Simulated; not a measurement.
# Na3Cd: the cost of one run

Program: an electronic-structure code. Level of theory: DFT PBEsol, scalar-relativistic, plane waves, PAW. These are calculated values, not measurements.

2 further runs of the same task are left out: 1 for a known fault of the program, 1 that didn't finish.

### Step 1. Starting point

It takes space group Fm-3m (No. 225, cubic). Conventional cell: a = 7.752 Å, b = 7.752 Å, c = 7.752 Å, α = 90.00°, β = 90.00°, γ = 90.00°. Na (site symmetry -43m) has 4 Na at 3.36 Å and 4 Cd at 3.36 Å as nearest neighbours. Around Na (site symmetry m-3m) lie 8 Na at 3.36 Å. Cd (site symmetry m-3m) has 8 Na at 3.36 Å as nearest neighbours.

As a file:

```cif
data_structure
_symmetry_space_group_name_H-M 'P 1'
_symmetry_Int_Tables_number 1
_cell_length_a 5.4818
_cell_length_b 5.4818
_cell_length_c 5.4818
_cell_angle_alpha 60.000
_cell_angle_beta 60.000
_cell_angle_gamma 60.000
_cell_volume 116.48
loop_
_atom_site_label
_atom_site_type_symbol
_atom_site_fract_x
_atom_site_fract_y
_atom_site_fract_z
_atom_site_occupancy
Na1 Na 0.25000 0.25000 0.25000 1
Na2 Na 0.75000 0.75000 0.75000 1
Na3 Na 0.50000 0.50000 0.50000 1
Cd1 Cd 0.00000 0.00000 0.00000 1
```

The structure comes from the Materials Project (structure only).

(A quick probe on a coarse mesh, which set the mesh and smearing, is not shown.)

### Step 3. The relaxation

Input file input.yaml:

```yaml
crystal:
  lattice:
    - [0.0, 3.87624184, 3.87624184]
    - [3.87624184, 0.0, 3.87624184]
    - [3.87624184, 3.87624184, 0.0]
  atoms:
    - { symbol: Na, position: [0.25, 0.25, 0.25] }
    - { symbol: Na, position: [0.75, 0.75, 0.75] }
    - { symbol: Na, position: [0.5, 0.5, 0.5] }
    - { symbol: Cd, position: [0.0, 0.0, 0.0] }
basis:
  ecutwfc: 420
kpoints:
  mp_grid: { grid: [10, 10, 10] }
hamiltonian:
  xc: pbesol
scf:
  occupations: { method: gaussian, width: 0.1 }
output:
  forces: true
  stress: true
  eigenvalues: true
  write_density: true
  write_potential: true
  elf: true
  volumetric_format: npy
relax:
  adjacent_minimum: "off"
  f_tol: 0.005
  max_steps: 80
  cell: { stress_tol: 0.05 }
```

Command:

```sh
> dft run input.yaml --threads 1 --pin off --max-ram 2560MiB --backend cpu --events-out ev --progress --plain --runs-dir out
```

Q: Estimate wall time and peak memory on 1 thread of Arm Neoverse V2, shared host.

About 26 s, with a peak of 0.44 GiB.
